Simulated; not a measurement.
I need energies of removing a hydrogen of CH6BFSeSi, SMILES B[Si](C)(F)[SeH]. Use the DFT code, driven from Python. Settings (for the species named): PBE0, def2-SVPD basis, multiplicity 1.

```xyz
11

B    -0.0123    1.3005    1.4220
Si    0.3990   -0.1656    0.2814
C    -1.0996   -0.6327   -0.7818
F     0.9207   -1.4608    1.2445
Se    2.1488    0.4035   -1.0871
H    -1.1435    1.8299    1.3522
H     0.7686    1.7995    2.1532
H    -1.8781   -0.8963   -0.1185
H    -1.3538    0.2432   -1.3628
H    -0.7959   -1.4952   -1.3886
H     2.1113   -0.9829   -1.6937
```

Script `run_bde.py`:
```python
"""X-H bond energies of CH6BFSeSi without relaxation."""

import dft as az


def total_energy(molecule, charge=0, unpaired=0):
    calc = (
        molecule.calculation()
        .basis(gaussian="def2-SVPD")
        .functional("pbe0")
    )
    if charge:
        calc = calc.charge(charge)
    if unpaired:
        calc = calc.spin("collinear", total=unpaired)
    return calc.run(threads=1, backend="cpu").report["free_energy_ev"]

GEOMETRY = """
B    -0.01230    1.30050    1.42200
Si    0.39900   -0.16560    0.28140
C    -1.09960   -0.63270   -0.78180
F     0.92070   -1.46080    1.24450
Se    2.14880    0.40350   -1.08710
H    -1.14350    1.82990    1.35220
H     0.76860    1.79950    2.15320
H    -1.87810   -0.89630   -0.11850
H    -1.35380    0.24320   -1.36280
H    -0.79590   -1.49520   -1.38860
H     2.11130   -0.98290   -1.69370
"""

def without(molecule, index):
    rest = az.Crystal.molecule()
    for i, site in enumerate(molecule.cartesian_sites):
        if i != index:
            rest = rest.atom(site.symbol, site.position_ang)
    return rest


def main() -> None:
    geometry = az.Crystal.molecule()
    for line in GEOMETRY.strip().splitlines():
        symbol, *xyz = line.split()
        geometry = geometry.atom(symbol, [float(v) for v in xyz])

    whole = total_energy(geometry, 0)
    hydrogen = total_energy(az.Crystal.molecule().atom("H", (0, 0, 0)), 0, 1)
    print(f"E(molecule) = {whole:.5f} eV, E(H) = {hydrogen:.5f} eV")
    for index in [6, 9, 10]:
        radical = total_energy(without(geometry, index), 0, 1)
        print(f"H{index}: homolysis {(radical + hydrogen - whole):.3f} eV")
        anion = total_energy(without(geometry, index), -1)
        print(f"H{index}: loss of a proton {(anion - whole):.3f} eV")


if __name__ == "__main__":
    main()
```

Output of `python run_bde.py`:
```text
E(molecule) = -77727.07709 eV, E(H) = -13.61361 eV
H6: homolysis 4.524 eV
H6: loss of a proton 17.432 eV
H9: homolysis 4.918 eV
H9: loss of a proton 17.174 eV
H10: homolysis 3.382 eV
H10: loss of a proton 14.054 eV
```

Total energies depend on the basis set; only differences at equal settings carry meaning. The geometry is a force-field or estimated start, not a minimum of this method, and the basis set is short of its limit. All parts are taken at fixed geometry, without zero-point energy. The spin-orbit lowering of heavy atoms is left out. Run time: 2.8 min on 1 thread of Arm Neoverse V1 (shared host), peak memory 1 GiB.
